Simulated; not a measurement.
# ZrIn2S2: from a guess to a relaxed structure, part 3 of 4

Where does this trial cell of ZrIn2S2 go when cell and atoms are let free?

DFT PBE, scalar-relativistic, plane waves, PAW. The steps go on from the part before.

### 4 Spin check on a coarse mesh

input.yaml

```yaml
crystal:
  lattice:
    - [3.637304716, 0.0, 0.0]
    - [-1.818652358, 3.1499982854, 0.0]
    - [0.0, 0.0, 23.3417251201]
  atoms:
    - { symbol: Zr, position: [0.0, 0.0, 0.5], spin: 1.0 }
    - { symbol: Zr, position: [0.0, 0.0, 0.0], spin: 1.0 }
    - { symbol: In, position: [0.3333333333, 0.6666666667, 0.3948554771] }
    - { symbol: In, position: [0.6666666667, 0.3333333333, 0.8948554771] }
    - { symbol: In, position: [0.3333333333, 0.6666666667, 0.1051445229] }
    - { symbol: In, position: [0.6666666667, 0.3333333333, 0.6051445229] }
    - { symbol: S, position: [0.6666666667, 0.3333333333, 0.3350928202] }
    - { symbol: S, position: [0.3333333333, 0.6666666667, 0.8350928202] }
    - { symbol: S, position: [0.6666666667, 0.3333333333, 0.1649071798] }
    - { symbol: S, position: [0.3333333333, 0.6666666667, 0.6649071798] }
basis:
  ecutwfc: 420
kpoints:
  mp_grid: { grid: [6, 6, 1] }
hamiltonian:
  xc: pbe
scf:
  occupations: { method: gaussian, width: 0.1 }
  lower_state_search: "off"
output:
  forces: true
  stress: true
  eigenvalues: true
  populations: true
magnetization:
  spin_polarized: true
```

On the command line:

```console
> dft run input.yaml --threads 1 --pin off --max-ram 2560MiB --backend cpu --events-out ev --progress --plain --runs-dir out
```

The log of the run (excerpt; [...] marks lines left out):

```text
[...]
SCF converged after 21 iterations
Magnetization: 1.0879 μB (50.5440 up, 49.4560 down)
Absolute magnetization: 1.1308 μB (∫|ρ↑−ρ↓|, with the PAW one-centre terms)
Spin contamination: 0.0195 ħ² per cell (⟨S²⟩ above its minimum at these occupations)
[...]
Free energy (F): -34368.818934 eV
[...]
E sigma→0 (E₀):  -34368.801251 eV
Entropy (-TS):   -0.035367 eV (-3.537 meV/atom)
Fermi energy:    7.142240 eV
[...]
--- Löwdin populations: 10 sites ---
  site symbol       q [e]    m [muB]
     0     Zr     11.5192     0.4659
     1     Zr     11.5192     0.4659
     2     In     12.9470     0.0032
     3     In     12.9470     0.0032
     4     In     12.9470     0.0032
     5     In     12.9470     0.0032
     6      S      6.1902     0.0307
     7      S      6.1902     0.0307
     8      S      6.1902     0.0307
     9      S      6.1902     0.0307
  spilling = 0.004127 (of n_electrons = 100.000000)
```

It took 33 s on 1 thread of Arm Neoverse V2, shared host; peak memory 0.66 GiB.

Site by site:

```
atom  moment in the atom's sphere (μB)  Löwdin electrons
 Zr1                              0.31             11.52
 Zr2                              0.31             11.52
 In3                              0.00             12.95
 In4                              0.00             12.95
 In5                              0.00             12.95
 In6                              0.00             12.95
  S7                              0.02              6.19
  S8                              0.02              6.19
  S9                              0.02              6.19
 S10                              0.02              6.19
```

The Löwdin counts miss 0.41 of the 100 electrons, which the atomic orbitals do not span, so they are no charges.

The same cell is solved with trial moments on Zr. The largest site moment that stays is 0.31 μB and the cell's total 1.09 μB. The workflow keeps spin only above 0.25 μB on a site, so spin is kept from here on.

### 5 Relaxation on the finer mesh

The end of the coarse run is made exact in the group found at a tolerance of 0.06 Å and reduced to its primitive cell.

input.yaml: that of step 4 with these lines changed.

```diff
@@ -6,4 +6,4 @@
   atoms:
-    - { symbol: Zr, position: [0.0, 0.0, 0.5], spin: 1.0 }
-    - { symbol: Zr, position: [0.0, 0.0, 0.0], spin: 1.0 }
+    - { symbol: Zr, position: [0.0, 0.0, 0.5], spin: 0.35 }
+    - { symbol: Zr, position: [0.0, 0.0, 0.0], spin: 0.35 }
     - { symbol: In, position: [0.3333333333, 0.6666666667, 0.3948554771] }
@@ -19,3 +19,3 @@
 kpoints:
-  mp_grid: { grid: [6, 6, 1] }
+  mp_grid: { grid: [12, 12, 2] }
 hamiltonian:
@@ -24,3 +24,2 @@
   occupations: { method: gaussian, width: 0.1 }
-  lower_state_search: "off"
 output:
@@ -30,3 +29,12 @@
   populations: true
+  write_density: true
+  write_potential: true
+  elf: true
+  volumetric_format: npy
 magnetization:
   spin_polarized: true
+relax:
+  adjacent_minimum: "off"
+  f_tol: 0.01
+  max_steps: 80
+  cell: { stress_tol: 0.05 }
```

On the command line:

```console
> dft run input.yaml --threads 1 --pin off --max-ram 2560MiB --backend cpu --events-out ev --progress --plain --runs-dir out
```

The log of the run:

```text
Warning: RAYON_NUM_THREADS=1 ignored (pool sized by the plan → 1); use --threads N
[... 10 set-up lines as earlier in the session ...]
Crystal: 10 atoms, lattice volume = 267.438 Å³
Basis set: ecut = 420 eV, 5167 PW (Γ), exchange–correlation on 50×50×320 points (8 copies of the dense FFT grid, shifted against one another)
Bands: 61, of which v1, the nominal top of the filled ones, is band 50 counted from 1 (49 counted from 0)
[... 1 set-up line as earlier in the session ...]
Space group: P63/mmc (ITA 194), of the structure as read, at distance tolerance 6.4e-5 Å
Magnetic group: BNS 194.263 (UNI 1493), of the structure as read, at distance tolerance 6.4e-5 Å
k-points: 38 of 288
[... 7 set-up lines as earlier in the session ...]
Initial density: superposition of atomic densities (chi_scale 0.1, normalization cell, long waves of neutral atoms (reshape's long-wave potential 2.65 eV rms, cloud 2.80 Å wide))
Starting moments: Σ|m| = 0.7 μB on 2 of 10 sites
[... 2 set-up lines as earlier in the session ...]
SCF iter   1: F=—  HF=-34372.745794 eV  |F-HF|=—  |Δ(HF+E_count)|=         —  Δρ=2.75e-2 (↑2.63e-2 ↓2.75e-2)  dr2=8.28e1  dr2_m=2.52e-3  M=0.592 μB ∫|m|=0.620 μB  β_m=0.30  ethr=3.10e-3  ⟨swp⟩=7.1  Hψ=18245  notcnv=0
Mixer restart at iter 1: flushing history
preconditioner: auto → Kerker (q_TF=auto, 2.316 Å⁻¹)  [metal: Δε(μ)=0.005 eV  Ē_g=9.964 eV  σ=0.100 eV  W_gap=0.03  n_scr=70 (ndim 8)  ℏωp=20.8 eV  f_vac=0.109  D(μ)=10.22/eV (n_scr^D=96)]
spin=Collinear: Kerker preconditioning applied to the charge; magnetization (m = ρ↑ − ρ↓) channel mixes plain (no charge-response kernel on spin).
SCF iter   2: F=—  HF=-34371.620771 eV  |F-HF|=—  |Δ(HF+E_count)|=    1.13e0  Δρ=1.77e-2 (↑1.67e-2 ↓1.77e-2)  dr2=3.83e1  dr2_m=1.81e-3  M=0.574 μB ∫|m|=0.605 μB  β_m=0.55  ethr=3.10e-3  ⟨swp⟩=3.0  Hψ=6731  notcnv=0  defer=200
SCF iter   3: F=—  HF=-34368.802439 eV  |F-HF|=—  |Δ(HF+E_count)|=    2.82e0  Δρ=6.25e-3 (↑6.25e-3 ↓6.13e-3)  dr2=2.11e0  dr2_m=3.25e-3  M=0.326 μB ∫|m|=0.403 μB  β_m=0.75  ethr=3.10e-3  ⟨swp⟩=4.6  Hψ=10886  notcnv=0  defer=214
SCF iter   4: F=—  HF=-34368.850425 eV  |F-HF|=—  |Δ(HF+E_count)|=   4.80e-2  Δρ=2.28e-3 (↑2.28e-3 ↓2.04e-3)  dr2=2.69e-1  dr2_m=4.82e-4  M=0.183 μB ∫|m|=0.214 μB  β_m=0.88  ethr=2.11e-3  ⟨swp⟩=2.9  Hψ=8425  notcnv=0  defer=266
SCF iter   5: F=—  HF=-34368.825110 eV  |F-HF|=—  |Δ(HF+E_count)|=         —  Δρ=1.01e-3 (↑8.38e-4 ↓1.01e-3)  dr2=9.95e-2  dr2_m=1.61e-4  M=0.106 μB ∫|m|=0.121 μB  β_m=0.88  ethr=2.69e-4  ⟨swp⟩=2.1  Hψ=6046  notcnv=0  defer=266
SCF iter   6: F=—  HF=-34368.826074 eV  |F-HF|=—  |Δ(HF+E_count)|=   9.64e-4  Δρ=6.53e-4 (↑5.72e-4 ↓6.53e-4)  dr2=5.15e-2  dr2_m=4.05e-5  M=0.080 μB ∫|m|=0.096 μB  β_m=0.76  ethr=9.95e-5  ⟨swp⟩=1.0  Hψ=4656  notcnv=0  defer=266
SCF iter   7: F=—  HF=-34368.828029 eV  |F-HF|=—  |Δ(HF+E_count)|=   1.96e-3  Δρ=3.35e-4 (↑3.21e-4 ↓3.35e-4)  dr2=8.21e-3  dr2_m=1.40e-5  M=0.050 μB ∫|m|=0.064 μB  β_m=0.89  ethr=5.15e-5  ⟨swp⟩=1.9  Hψ=4946  notcnv=0  defer=266
SCF iter   8: F=—  HF=-34368.830099 eV  |F-HF|=—  |Δ(HF+E_count)|=   2.07e-3  Δρ=1.98e-4 (↑1.98e-4 ↓1.92e-4)  dr2=2.04e-3  dr2_m=6.36e-6  M=0.023 μB ∫|m|=0.033 μB  β_m=0.95  ethr=8.21e-6  ⟨swp⟩=2.0  Hψ=6041  notcnv=0  defer=266
SCF iter   9: F=—  HF=-34368.830409 eV  |F-HF|=—  |Δ(HF+E_count)|=   3.11e-4  Δρ=9.62e-5 (↑9.62e-5 ↓6.99e-5)  dr2=2.05e-4  dr2_m=3.04e-6  M=0.018 μB ∫|m|=0.024 μB  β_m=0.97  ethr=2.04e-6  ⟨swp⟩=2.0  Hψ=5574  notcnv=0  defer=266
SCF iter  10: F=—  HF=-34368.830453 eV  |F-HF|=—  |Δ(HF+E_count)|=   4.41e-5  Δρ=2.86e-5 (↑2.65e-5 ↓2.86e-5)  dr2=1.13e-5  dr2_m=8.80e-7  M=0.011 μB ∫|m|=0.014 μB  β_m=0.99  ethr=2.05e-7  ⟨swp⟩=2.0  Hψ=8278  notcnv=0  defer=266
SCF iter  11: F=—  HF=-34368.830349 eV  |F-HF|=—  |Δ(HF+E_count)|=   1.04e-4  Δρ=1.73e-5 (↑1.21e-5 ↓1.73e-5)  dr2=1.45e-6  dr2_m=4.17e-7  M=0.008 μB ∫|m|=0.009 μB  β_m=0.99  ethr=1.13e-8  ⟨swp⟩=2.1  Hψ=8407  notcnv=0  defer=266
SCF iter  12: F=—  HF=-34368.830352 eV  |F-HF|=—  |Δ(HF+E_count)|=   2.45e-6  Δρ=9.81e-6 (↑9.69e-6 ↓9.81e-6)  dr2=1.62e-7  dr2_m=2.13e-7  M=0.005 μB ∫|m|=0.007 μB  β_m=1.00  ethr=1.45e-9  ⟨swp⟩=2.1  Hψ=8561  notcnv=0  defer=266
SCF iter  13: F=—  HF=-34368.830353 eV  |F-HF|=—  |Δ(HF+E_count)|=   1.30e-6  Δρ=6.31e-6 (↑6.31e-6 ↓5.71e-6)  dr2=4.65e-8  dr2_m=8.42e-8  M=0.003 μB ∫|m|=0.004 μB  β_m=1.00  ethr=1.62e-10  ⟨swp⟩=2.9  Hψ=9378  notcnv=0  defer=266
SCF iter  14: F=—  HF=-34368.830354 eV  |F-HF|=—  |Δ(HF+E_count)|=   6.87e-7  Δρ=2.59e-6 (↑2.48e-6 ↓2.59e-6)  dr2=3.24e-8  dr2_m=1.32e-8  M=0.001 μB ∫|m|=0.002 μB  β_m=1.00  ethr=4.65e-11  ⟨swp⟩=3.2  Hψ=12325  notcnv=0  defer=266
SCF iter  15: F=—  HF=-34368.830354 eV  |F-HF|=—  |Δ(HF+E_count)|=   1.32e-7  Δρ=8.14e-7 (↑8.14e-7 ↓7.27e-7)  dr2=9.95e-9  dr2_m=7.01e-10  M=0.000 μB ∫|m|=0.000 μB  β_m=1.00  ethr=3.24e-11  ⟨swp⟩=2.9  Hψ=8868  notcnv=0  defer=266
SCF iter  16: F=-34368.830354 eV  HF=-34368.830354 eV  |F-HF|=1.08e-9  |Δ(HF+E_count)|=   1.11e-8  Δρ=2.39e-7 (↑2.39e-7 ↓2.24e-7)  dr2=6.53e-10  dr2_m=5.14e-11  M=0.000 μB ∫|m|=0.000 μB  ethr=9.95e-12  ⟨swp⟩=15.0  Hψ=32508  notcnv=0
WARN: the starting moments were not kept: the SCF closed with an absolute magnetisation of 1.3e-4 μB, where they sum to 0.7 μB in size (2 sites). That is at most 0.1 of that sum. Measured as dr2_m measures the in/out step, that magnetisation stands 1.4e-9 eV from none, at or under the dr2_threshold of 1.0e-7 eV: it is no larger than a step whose dr2_m would equal this threshold. The system may hold no moment; this SCF shows only that its start led to no more than that. To try another start: raise the starting moments (crystal.atoms[].spin, magnetization.per_species, magnetization.initial_magnetization, or on a non-collinear deck that types none of these the spinor_matrix: blocks that start its atoms; where the total moment is fixed, keep their sum and leave initial_magnetization as it is; typed ones take the place of any that the run laid by itself, positive ones on a crystal's lanthanoids without a Hubbard term where scf.initial_density.shell_occupations: [] is typed) or, if the notice of its spin-set hold's release reads "site moments contracting" or "site moments show no strong build", lengthen the hold (scf.mixing.spin_hold: { on: { confirm: 4 } }). Each may lead to a state that holds a moment. A second SCF, from the converged charge density, with the starting moments and any scf.initial_density.shell_occupations laid on it anew, would have followed, and was not run: the deck does not ask for one (magnetization.retry_lost_moments is false, the default). To let it run, set magnetization.retry_lost_moments: true and run the deck again, where that key's refused combinations let it; where memory then withholds it, that run's warning says so.
SCF 1 converged in 16 iterations: F = -34368.830354 eV  dr2 = 6.53e-10
relax step   1: F+E_penalty+E_count = -34368.83035372 eV  Δ(F+E_penalty+E_count) = +0.000e0 eV  max|allowed force component| = 3.929e-2 eV/Å  Δτ_max = 0.0000 Å  P = -0.064 GPa  Ω = 267.438 Å³  (16 SCF iters, dr2 threshold 1.00e-7 eV, accepted)
[... 20 lines left out ...]
relax step   2: F+E_penalty+E_count = -34368.83268041 eV  Δ(F+E_penalty+E_count) = -2.327e-3 eV  max|allowed force component| = 5.041e-3 eV/Å  Δτ_max = 0.0191 Å  P = +0.070 GPa  Ω = 268.441 Å³  energy of the carried Pulay correction = -1.815e-4 eV  (11 SCF iters, dr2 threshold 9.65e-8 eV, accepted)
[... 19 lines left out ...]
relax step   3: F+E_penalty+E_count = -34368.83402925 eV  Δ(F+E_penalty+E_count) = -1.349e-3 eV  max|allowed force component| = 2.660e-2 eV/Å  Δτ_max = 0.0443 Å  P = +0.092 GPa  Ω = 271.560 Å³  energy of the carried Pulay correction = -7.417e-4 eV  (12 SCF iters, dr2 threshold 4.29e-8 eV, accepted)
[... 18 lines left out ...]
relax step   4: F+E_penalty+E_count = -34368.83435018 eV  Δ(F+E_penalty+E_count) = -3.209e-4 eV  max|allowed force component| = 4.491e-3 eV/Å  Δτ_max = 0.0293 Å  P = +0.017 GPa  Ω = 273.885 Å³  energy of the carried Pulay correction = -1.155e-3 eV  (11 SCF iters, dr2 threshold 4.62e-8 eV, accepted)
[... 20 lines left out ...]
relax step   5: F+E_penalty+E_count = -34368.83424305 eV  Δ(F+E_penalty+E_count) = +1.071e-4 eV  max|allowed force component| = 2.010e-3 eV/Å  Δτ_max = 0.0190 Å  P = +0.006 GPa  Ω = 275.291 Å³  energy of the carried Pulay correction = -1.403e-3 eV  (13 SCF iters, accepted)
[... 14 lines left out ...]
relax step   6: F+E_penalty+E_count = -34368.83572610 eV  Δ(F+E_penalty+E_count) = -1.483e-3 eV  max|allowed force component| = 1.830e-3 eV/Å  Δτ_max = 0.0000 Å  P = +0.005 GPa  Ω = 275.291 Å³  stress off target by 1.83e-2 GPa  SCF on the basis re-selected at this cell (its energy is not comparable with the rows above)  (7 SCF iters)
basis re-selected at this cell: Δ(F+E_penalty+E_count) = -1.483e-3 eV, ΔP = -0.001 GPa vs the last step (what re-selecting the basis moved, of the pressure what is left beyond the Pulay correction that the steps carried, after the strain that the cell walked since its last selection, with what the two solves' SCF thresholds leave and, on support functions, any second-order correction that the steps lacked; it is no measure of the basis error at this ecutwfc). The dense FFT grid was sized anew with the basis: this SCF ran on 25×25×162 points, the steps before it on 25×25×160, so part of this shift can come from that change (see relax.cell in the input reference). This SCF's stress stands 1.83e-2 GPa from its target on what of the cell is left free (relax.cell.stress_tol is 5.00e-2 GPa) and its largest allowed force component is 1.83e-3 eV/Å (relax.f_tol is 1.00e-2 eV/Å): within both
SCF converged after 7 iterations
Magnetization: 0.0000 μB (50.0000 up, 50.0000 down)
Absolute magnetization: 0.0000 μB (∫|ρ↑−ρ↓|, with the PAW one-centre terms)
Spin contamination: 0.0000 ħ² per cell (⟨S²⟩ above its minimum at these occupations)
Per-site moments (μB) at R_I (Å): [(7.408560281944419e-8, 1.33523485890487), (7.408560276788607e-8, 1.3352348589048697), (3.5566329509488184e-10, 1.0384897247359246), (3.5566339528239446e-10, 1.0384897247359244), (3.556632490397176e-10, 1.0384897247359246), (3.556634112796898e-10, 1.0384897247359246), (2.8171063681635856e-9, 1.0384897247359246), (2.8171062822903452e-9, 1.0384897247359244), (2.8171062712010598e-9, 1.0384897247359246), (2.8171062845495024e-9, 1.0384897247359246)]
Free energy (F): -34368.835726 eV
Harris-Foulkes:  -34368.835726 eV  (|F-HF|=1.46e-11)
Internal energy: -34368.820100 eV  (E = F + TS)
E sigma→0 (E₀):  -34368.827913 eV
Entropy (-TS):   -0.015626 eV (-1.563 meV/atom)
Fermi energy:    6.801549 eV
--- Per-component energies (eV) ---
  E_band       = -611.271192
  E_kinetic    = 2056.675219
  E_local      = -10907.918258  (includes V_loc(G=0)·N_el)
  E_nonlocal   = 1745.279247
  E_hartree    = 4507.140691
  E_xc         = -1568.121192
  E_vxc        = -1122.515906  (∫ρ·V_xc dr)
  E_paw        = -24930.785885  (= ΣΔE_a)
  E_vpaw       = -1397.072672  (= ΣTr[D̂ρ^β])
  E_aug_tail   = 0.000161  (compensation charges beyond the density's cutoff)
  E_ewald      = -5271.090084
  E_smearing   = -0.015626  (= −TS)
  E_closure    = 0.000000  (closes the sum)
  Σ components = -34368.835726   (vs F -34368.835726, Δ=0.00e0)
--- Forces (eV/Å), atoms counted from 1 ---
  atom   1  Zr     0.00000000    -0.00000000     0.00000000
  atom   2  Zr    -0.00000000    -0.00000000     0.00000000
  atom   3  In    -0.00000000    -0.00000000     0.00043337
  atom   4  In    -0.00000000     0.00000000     0.00043337
  atom   5  In     0.00000000    -0.00000000    -0.00043337
  atom   6  In    -0.00000000     0.00000000    -0.00043337
  atom   7  S      0.00000000     0.00000000    -0.00182988
  atom   8  S     -0.00000000    -0.00000000    -0.00182988
  atom   9  S      0.00000000     0.00000000     0.00182988
  atom  10  S     -0.00000000    -0.00000000     0.00182988
  max |Σ_I F_I| component: 1.39e-17 eV/Å
--- Stress (GPa, compression-positive) ---
       -0.001208      -0.000000       0.000000
        0.000000      -0.001208       0.000000
        0.000000       0.000000       0.018339
  P = ⅓ Tr σ = 0.0053 GPa (0.053 kbar)
--- Band table (eV; the first three rows and the last of 76) ---
  k-point 0 ↑: bands = ["-42.8220", "-42.8220", "-20.9552", "-20.9552", "-20.6166", "-20.6166", "-20.6166", "-20.6166", "-7.4660", "-7.4660", "-7.4660", "-7.4660", "-7.4626", "-7.4626", "-7.4626", "-7.4626", "-7.3850", "-7.3849", "-7.3821", "-7.3819", "-7.2819", "-7.2819", "-7.2819", "-7.2819", "-7.2793", "-7.2793", "-7.2793", "-7.2793", "-6.3856", "-6.3725", "-6.3659", "-6.3526", "0.3271", "0.3729", "1.1913", "1.2834", "3.9830", "4.1678", "5.7620", "6.1393", "6.1393", "6.1482", "6.1532", "6.1532", "6.1620", "6.1620", "6.1764", "6.1764", "6.1921", "6.3848", "7.5547", "7.5547", "7.5553", "7.5553", "8.5672", "8.5672", "8.5673", "8.5673", "10.0816", "10.3083", "10.4084"]
[... 3 lines left out ...]
--- Relaxed structure (5 steps of the walk, 5 accepted, 1 SCFs on fresh bases) ---
  F+E_penalty+E_count = -34368.83572610 eV   max|allowed force component| = 1.830e-3 eV/Å   (the final SCF, on the basis selected at the relaxed cell)
  cell:  # Å, volume = 275.2915 Å³
    - [3.6312083138734437, 9.060759591812256e-35, 0.0]
    - [-1.8156041569367218, 3.144718646247659, 0.0]
    - [0.0, 0.0, 24.10792452371497]
  atoms:
    - { symbol: Zr, position: [-1.2175414634608202e-34, 7.948286636610016e-35, 0.5] }
    - { symbol: Zr, position: [-1.815295967652035e-34, -2.24182443596693e-35, -1.1890970128736571e-19] }
    - { symbol: In, position: [0.3333333333333334, 0.6666666666666669, 0.39769859141909253] }
    - { symbol: In, position: [0.6666666666666667, 0.3333333333333334, 0.8976985914190926] }
    - { symbol: In, position: [0.3333333333333334, 0.6666666666666669, 0.10230140858090747] }
    - { symbol: In, position: [0.6666666666666667, 0.3333333333333334, 0.6023014085809075] }
    - { symbol: S, position: [0.6666666666666667, 0.3333333333333334, 0.33988120790396964] }
    - { symbol: S, position: [0.3333333333333334, 0.6666666666666669, 0.8398812079039697] }
    - { symbol: S, position: [0.6666666666666667, 0.3333333333333334, 0.16011879209603033] }
    - { symbol: S, position: [0.3333333333333334, 0.6666666666666669, 0.6601187920960304] }
--- Löwdin populations: 10 sites ---
  site symbol       q [e]    m [muB]
     0     Zr     11.5177     0.0000
     1     Zr     11.5177     0.0000
     2     In     12.9459     0.0000
     3     In     12.9459     0.0000
     4     In     12.9459     0.0000
     5     In     12.9459     0.0000
     6      S      6.1914     0.0000
     7      S      6.1914     0.0000
     8      S      6.1914     0.0000
     9      S      6.1914     0.0000
  spilling = 0.004154 (of n_electrons = 100.000000)
```

It took 10 min on 1 thread of Arm Neoverse V2, shared host; peak memory 1.1 GiB.

Step by step:

| step | energy from step 1 (eV/cell) | largest force component (eV/Å) | pressure (GPa) | volume (Å³) |
| --- | --- | --- | --- | --- |
| 1 | 0.0000 | 0.0393 | -0.06 | 267.44 |
| 2 | -0.0023 | 0.0050 | 0.07 | 268.44 |
| 3 | -0.0037 | 0.0266 | 0.09 | 271.56 |
| 4 | -0.0040 | 0.0045 | 0.02 | 273.88 |
| 5 | -0.0039 | 0.0020 | 0.01 | 275.29 |
| 6 | -0.0054 | 0.0018 | 0.01 | 275.29 |

Step 1 is the start. Step 6 repeats the geometry before it on a plane-wave basis chosen anew for that cell, so its energy need not be comparable with the rows above.

|  | before | after | change |
| --- | --- | --- | --- |
| a (Å) | 3.637 | 3.631 | -0.2 % |
| b (Å) | 3.637 | 3.631 | -0.2 % |
| c (Å) | 23.342 | 24.108 | +3.3 % |
| volume (Å³/atom) | 26.74 | 27.53 | +2.9 % |
| shortest distance (Å) | 2.521 | 2.518 | -0.1 % |
| space group (0.01 Å) | P6_3/mmc | P6_3/mmc | same |

The run keeps the 24 symmetry operations of the start, so it could not have lowered the symmetry.

By site:

```
atom  Löwdin electrons
 Zr1             11.52
 Zr2             11.52
 In3             12.95
 In4             12.95
 In5             12.95
 In6             12.95
  S7              6.19
  S8              6.19
  S9              6.19
 S10              6.19
```

The Löwdin counts miss 0.42 of the 100 electrons, which the atomic orbitals do not span, so they are no charges.

Density in a lattice plane of the grid's cell (edges 3.63 and 24.11 Å, at 0.333 of the third edge), which holds In and S.

Ten even steps from '0' (0.00 e/Å³) to '9' (11.89 e/Å³):
```
000000
000292
000000
000000
000000
000000
000000
000292
000000
000000
000000
000000
000000
000000
000000
000000
000000
000000
000000
000000
```
Columns run along the first of these edges and rows up along the second, over one cell in 6 and 20 even steps from the bottom left corner. Atoms in the plane (fractional): In at (0.67, 0.90), In at (0.67, 0.60), S at (0.67, 0.34), S at (0.67, 0.16).

ELF in the same plane.

Ten even steps from '0' (0.00) to '9' (0.92):
```
313545
222101
686212
474000
000000
474000
686212
222101
313545
131353
333222
222232
616818
404999
000000
404999
616818
222232
333222
131353
```
Columns run along the first of these edges and rows up along the second, over one cell in 6 and 20 even steps from the bottom left corner. Atoms in the plane (fractional): In at (0.67, 0.90), In at (0.67, 0.60), S at (0.67, 0.34), S at (0.67, 0.16).

Both are smooth fields of the valence electrons: close to the nuclei they are not physical.

The highest ELF values outside the cores: 0.93 beside S, off the lines to its neighbours, 0.9 Å from S; 0.88 in the shell around S, 0.8 Å from S; 0.87 on the S–In line, 0.8 Å from S.

(Part 3 of 4 ends here.)
